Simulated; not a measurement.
# ZnO4: what a guessed cell relaxes into, part 4 of 4

Aim: relax a trial structure of ZnO4 and see where it ends.

DFT PBE, scalar-relativistic, plane waves, PAW. The steps go on from the part before.

### 6 Variant: xc r2scan, preconditioner none, accuracy medium, ecutwfc left out

Input file input.yaml:

```yaml
crystal:
  lattice:
    - [-2.4488526348, 2.4488526348, 2.4488526348]
    - [2.4488526348, -2.4488526348, 2.4488526348]
    - [2.4488526348, 2.4488526348, -2.4488526348]
  atoms:
    - { symbol: Zn, position: [0.0, 0.0, 0.0], spin: 0.15 }
    - { symbol: O, position: [0.5, 0.5, 0.5], spin: 1.52 }
    - { symbol: O, position: [0.5, 0.0, 0.0], spin: 1.52 }
    - { symbol: O, position: [0.0, 0.0, 0.5], spin: 1.52 }
    - { symbol: O, position: [0.0, 0.5, 0.0], spin: 1.52 }
kpoints:
  mp_grid: { grid: [12, 12, 12] }
hamiltonian:
  xc: r2scan
scf:
  occupations: { method: gaussian, width: 0.1 }
  mixing: { preconditioner: none }
output:
  forces: true
  eigenvalues: true
  stress: true
magnetization:
  spin_polarized: true
accuracy: medium
```

Launch:

```bash
$ dft run input.yaml --threads 1 --pin off --max-ram 2560MiB --backend cpu --events-out ev --progress --plain --runs-dir out
```

What it wrote:

```text
Warning: RAYON_NUM_THREADS=1 ignored (pool sized by the plan → 1); use --threads N
Engine: dft, x86_64-unknown-linux-gnu
Pseudopotentials: kind: paw
Pseudopotential: Zn, paw, valence charge 12, recommended cutoff 500 eV (meta_gga), Zn.paw
Pseudopotential: O, paw, valence charge 6, recommended cutoff 500 eV (meta_gga), O.paw
Functional definition: r2SCAN
  parameter k0 = 0.174
  parameter k1 = 0.065
  parameter a1 = 4.9479
  exchange = r2scan_x(k0 = k0, k1 = k1, a1 = a1)
  correlation = r2scan_c
Crystal: 5 atoms, lattice volume = 58.742 Å³
Basis set: ecut = 500 eV, 1481 PW (Γ), exchange–correlation on 128×128×128 points (64 copies of the dense FFT grid, shifted against one another)
Bands: 27, of which v1, the nominal top of the filled ones, is band 18 counted from 1 (17 counted from 0)
Symmetry: 48 space group operations
Space group: Im-3m (ITA 229), of the structure as read, at distance tolerance 3.9e-5 Å
Magnetic group: BNS 229.140 (UNI 1642), of the structure as read, at distance tolerance 3.9e-5 Å
k-points: 72 of 1728
Non-local potential: Zn, projectors of the file, l = 0: 2, l = 1: 2, l = 2: 3, l = 3: 1
Non-local potential: O, projectors of the file, l = 0: 2, l = 1: 2, l = 2: 1
PAW form: soft (Blöchl's): semilocal exchange-correlation on the pseudo side does not see the compensation charge
PAW frozen core: Zn, regenerated for the run's functional (the file was generated under x = pbe(κ = 0.804, μ = 0.2195149727645171), c = pbe(β = 0.06672455060314922))
PAW frozen core: O, regenerated for the run's functional (the file was generated under x = pbe(κ = 0.804, μ = 0.2195149727645171), c = pbe(β = 0.06672455060314922))
PAW one-centre angular grid: Zn, 590 points (default); XC on 261 of its mesh's 2673 points in the sphere
PAW one-centre angular grid: O, 302 points (default); XC on 160 Gauss nodes
Initial density: superposition of atomic densities (chi_scale 0.1, normalization cell, long waves kept (reshape's long-wave potential 0.02 eV rms))
Starting moments: Σ|m| = 6.23 μB on 5 of 5 sites
Initial wavefunctions: pseudopotential atomic-orbital guess
Functional: x = r2scan, c = r2scan; τ floored in thin density (d = 2e-4 eV/Å³)
SCF iter   1: F=—  HF=-5585.683252 eV  |F-HF|=—  |Δ(HF+E_count)|=         —  Δρ=4.83e-2 (↑3.30e-2 ↓4.83e-2)  dr2=1.42e0  dr2_τ=1.02e-1  dr2_m=3.11e-1  M=6.000 μB ∫|m|=6.120 μB  β_m=0.30  ethr=3.10e-3  ⟨swp⟩=5.4  Hψ=16124  notcnv=0
SCF iter   2: F=—  HF=-5585.617024 eV  |F-HF|=—  |Δ(HF+E_count)|=   6.62e-2  Δρ=2.38e-2 (↑2.01e-2 ↓2.38e-2)  dr2=1.37e-1  dr2_τ=9.34e-3  dr2_m=1.81e-1  M=6.000 μB ∫|m|=6.133 μB  β_m=0.30  ethr=3.10e-3  ⟨swp⟩=2.0  Hψ=7807  notcnv=0  defer=480  κ⁻¹=1.0e0(r=1)
spin-set hold released at iteration 2 (site moments show no strong build): the magnetisation degrees of freedom join the quasi-Newton model from the next iteration; the mixer history was kept
SCF iter   3: F=—  HF=-5585.723874 eV  |F-HF|=—  |Δ(HF+E_count)|=   1.07e-1  Δρ=1.77e-2 (↑1.49e-2 ↓1.77e-2)  dr2=3.95e-2  dr2_τ=5.04e-3  dr2_m=1.19e-1  M=6.000 μB ∫|m|=6.156 μB  β_m=1.20  ethr=3.81e-4  ⟨swp⟩=2.5  Hψ=6867  notcnv=0  defer=480  κ⁻¹=1.6e-2(r=2)
SCF iter   4: F=—  HF=-5585.890329 eV  |F-HF|=—  |Δ(HF+E_count)|=   1.66e-1  Δρ=2.40e-3 (↑2.40e-3 ↓2.23e-3)  dr2=3.79e-3  dr2_τ=1.61e-4  dr2_m=9.52e-4  M=6.000 μB ∫|m|=6.242 μB  β_m=1.20  ethr=1.10e-4  ⟨swp⟩=2.0  Hψ=6817  notcnv=0  defer=480  κ⁻¹=4.2e-3(r=3)
SCF iter   5: F=—  HF=-5585.891862 eV  |F-HF|=—  |Δ(HF+E_count)|=   1.53e-3  Δρ=2.01e-3 (↑1.15e-3 ↓2.01e-3)  dr2=2.31e-3  dr2_τ=1.49e-5  dr2_m=1.85e-4  M=6.000 μB ∫|m|=6.247 μB  β_m=1.20  ethr=1.05e-5  ⟨swp⟩=2.1  Hψ=6949  notcnv=0  defer=479  κ⁻¹=1.5e-3(r=4)
SCF iter   6: F=—  HF=-5585.898541 eV  |F-HF|=—  |Δ(HF+E_count)|=   6.68e-3  Δρ=9.10e-4 (↑8.26e-4 ↓9.10e-4)  dr2=5.95e-4  dr2_τ=5.53e-6  dr2_m=7.94e-6  M=6.000 μB ∫|m|=6.250 μB  β_m=1.20  ethr=6.41e-6  ⟨swp⟩=2.5  Hψ=5980  notcnv=0  defer=479  κ⁻¹=2.3e-4(r=5)
SCF iter   7: F=—  HF=-5585.907716 eV  |F-HF|=—  |Δ(HF+E_count)|=   9.18e-3  Δρ=2.99e-4 (↑2.81e-4 ↓2.99e-4)  dr2=7.90e-5  dr2_τ=8.07e-7  dr2_m=6.94e-7  M=6.000 μB ∫|m|=6.256 μB  β_m=1.20  ethr=1.65e-6  ⟨swp⟩=2.0  Hψ=6431  notcnv=0  defer=479  κ⁻¹=5.4e-5(r=6)
SCF iter   8: F=—  HF=-5585.908716 eV  |F-HF|=—  |Δ(HF+E_count)|=   1.00e-3  Δρ=4.98e-5 (↑4.98e-5 ↓4.47e-5)  dr2=1.63e-6  dr2_τ=1.10e-7  dr2_m=2.65e-8  M=6.000 μB ∫|m|=6.257 μB  β_m=1.20  ethr=2.20e-7  ⟨swp⟩=2.0  Hψ=6031  notcnv=0  defer=479  κ⁻¹=2.4e-6(r=7)
SCF iter   9: F=—  HF=-5585.908725 eV  |F-HF|=—  |Δ(HF+E_count)|=   9.21e-6  Δρ=5.17e-5 (↑2.41e-5 ↓5.17e-5)  dr2=1.80e-6  dr2_τ=1.98e-8  dr2_m=1.37e-7  M=6.000 μB ∫|m|=6.257 μB  β_m=1.20  ethr=4.54e-9  ⟨swp⟩=2.0  Hψ=5462  notcnv=0  defer=479  κ⁻¹=3.1e-7(r=8)
SCF iter  10: F=—  HF=-5585.908732 eV  |F-HF|=—  |Δ(HF+E_count)|=   6.07e-6  Δρ=8.98e-6 (↑6.73e-6 ↓8.98e-6)  dr2=3.78e-8  dr2_τ=1.42e-9  dr2_m=2.13e-9  M=6.000 μB ∫|m|=6.257 μB  β_m=1.20  ethr=2.78e-10  ⟨swp⟩=7.8  Hψ=19495  notcnv=0  κ⁻¹=2.9e-7(r=8)
SCF iter  11: F=-5585.908732 eV  HF=-5585.908732 eV  |F-HF|=1.24e-7  |Δ(HF+E_count)|=   1.92e-7  Δρ=3.66e-6 (↑2.39e-6 ↓3.66e-6)  dr2=6.86e-9  dr2_τ=2.02e-10  dr2_m=3.47e-10  M=6.000 μB ∫|m|=6.257 μB  ethr=1.05e-10  ⟨swp⟩=4.0  Hψ=12356  notcnv=0
SCF 1 converged in 11 iterations: F = -5585.908732 eV  dr2 = 6.86e-9
this state was not tested for a lower state beside it, because the mixer in use, unlike msr1, does not test its closes by its own steps (another_mixer; see scf.mixing.algorithm and scf.lower_state_search)
SCF converged after 11 iterations
Magnetization: 6.0000 μB (21.0000 up, 15.0000 down)
Absolute magnetization: 6.2646 μB (∫|ρ↑−ρ↓|, with the PAW one-centre terms)
Spin contamination: 0.0595 ħ² per cell (⟨S²⟩ above its minimum at these occupations)
Per-site moments (μB) at R_I (Å): [(0.10436430040693079, 0.8748170441427683), (1.4241062827632318, 0.8748170441427683), (1.4241062827632311, 0.8748170441427683), (1.4241062827632314, 0.8748170441427683), (1.4241062827632323, 0.8748170441427683)]
Free energy (F): -5585.908732 eV
Harris-Foulkes:  -5585.908732 eV  (|F-HF|=1.24e-7)
Internal energy: -5585.900295 eV  (E = F + TS)
E sigma→0 (E₀):  -5585.904513 eV
Entropy (-TS):   -0.008437 eV (-1.687 meV/atom)
Fermi energy:    3.051903 eV
--- Per-component energies (eV) ---
  E_band       = -140.199473
  E_kinetic    = 804.441452
  E_local      = -3230.537907  (includes V_loc(G=0)·N_el)
  E_nonlocal   = 818.062548
  E_hartree    = 1228.539034
  E_xc         = -405.180975
  E_vxc        = -460.848667  (∫ρ·V_xc dr)
  E_paw        = -2489.796294  (= ΣΔE_a)
  E_vpaw       = -559.211422  (= ΣTr[D̂ρ^β])
  E_aug_tail   = 0.003952  (compensation charges beyond the density's cutoff)
  E_vtau       = 30.811096  (kinetic-family band-sum trace: ∫τ·v_τ [+ j·A + Jᵃ·Aᵃ] dr)
  E_ewald      = -2311.121723
  E_core_change = -0.310382  (= ΣΔE_core)
  E_smearing   = -0.008437  (= −TS)
  E_closure    = -0.000000  (closes the sum)
  Σ components = -5585.908732   (vs F -5585.908732, Δ=0.00e0)
--- Forces (eV/Å), atoms counted from 1 ---
  atom   1  Zn    -0.00000000     0.00000000     0.00000000
  atom   2  O      0.00000000     0.00000000     0.00000000
  atom   3  O      0.00000000    -0.00000000    -0.00000000
  atom   4  O      0.00000000     0.00000000    -0.00000000
  atom   5  O      0.00000000    -0.00000000     0.00000000
  max |Σ_I F_I| component: 2.05e-29 eV/Å
--- Stress (GPa, compression-positive) ---
       -4.436448       0.000000       0.000000
        0.000000      -4.436448      -0.000000
       -0.000000       0.000000      -4.436448
  P = ⅓ Tr σ = -4.4364 GPa (-44.364 kbar)
--- Band table (eV; the first three rows and the last of 144) ---
  k-point 0 ↑: bands = ["-18.0426", "-15.9922", "-15.9922", "-15.9922", "-2.6520", "-2.6520", "-2.6520", "-2.1948", "-2.1948", "-2.0167", "-2.0167", "-2.0167", "-1.7727", "-1.7727", "-1.7727", "0.9446", "0.9446", "0.9446", "1.5231", "1.8070", "1.8070", "8.0181", "13.6598", "15.0084", "15.0084", "19.8059", "19.8059"]
  k-point 1 ↑: bands = ["-18.0086", "-16.0263", "-15.9971", "-15.9943", "-2.8286", "-2.7589", "-2.6439", "-2.2622", "-2.2168", "-2.0278", "-1.8836", "-1.8758", "-1.7287", "-1.6989", "-1.6791", "0.8478", "0.8942", "0.9665", "1.5275", "1.7509", "1.7816", "8.1952", "13.7642", "15.0664", "15.0892", "19.6066", "19.6507"]
  k-point 2 ↑: bands = ["-17.9081", "-16.1271", "-16.0105", "-16.0001", "-3.1442", "-2.9551", "-2.6219", "-2.3839", "-2.2677", "-2.0440", "-1.6613", "-1.6103", "-1.6090", "-1.4989", "-1.4743", "0.5885", "0.7493", "1.0178", "1.5278", "1.5855", "1.7266", "8.6891", "14.0506", "15.2243", "15.2955", "19.1110", "19.2657"]
  k-point 71 ↓: bands = ["-13.7223", "-13.7223", "-13.7223", "-11.4767", "-3.4774", "-2.8798", "-2.8798", "-2.8798", "-2.5751", "-2.5751", "0.5237", "0.5237", "2.7450", "2.7450", "2.7450", "5.1182", "5.1182", "5.1182", "5.7035", "5.7035", "5.7035", "15.3193", "15.3193", "15.3193", "15.3204", "18.8846", "18.8846"]
```

Run time: 75 s. Hardware: 1 thread of AMD EPYC (Zen 3), shared host; peak memory 0.66 GiB.

| run | ending | energy change | pressure (GPa) | gap (eV) | abs. moment (μB) | force (eV/Å) | cycles | time |
| --- | --- | --- | --- | --- | --- | --- | --- | --- |
| step 5 | converged | - | 0.0 | 0.00 | 6.13 | 0.00 | - | 1.8 min |
| variant | converged | not comparable | -4.4 | 0.00 | 6.26 | 0.00 | 11 | 75 s |

A change of functional puts the total energy on another scale; the pressure goes from 0.0 to -4.4 GPa and the absolute moment goes from 6.13 to 6.26 μB. The accuracy level and cutoff changed too.

### 7 Results

The summary covers parts 1 to 4. Changes of volume or cell count from the first structure of part 1.

| quantity | value |
| --- | --- |
| symmetry at the end (tolerance 0.05 Å) | space group Im-3m (No. 229) |
| conventional cell | a = 4.898 Å, b = 4.898 Å, c = 4.898 Å, α = 90.00°, β = 90.00°, γ = 90.00° |
| volume | 11.75 Å³/atom |
| energy over the elements (uncorrected; H, N, O, F and Cl as molecules) | +0.87 eV/atom |
| gap on the mesh | none (metal) |
| total moment | 6.00 μB/cell |

What this shows: The space group Im-3m (No. 229) is kept, and the volume per atom grows by 20.3 % from the first guess. With a positive formation energy it can't be a ground state. No finished test with a distortion of lower symmetry is shown, so the end may be a saddle point. Other magnetic orders were not searched.
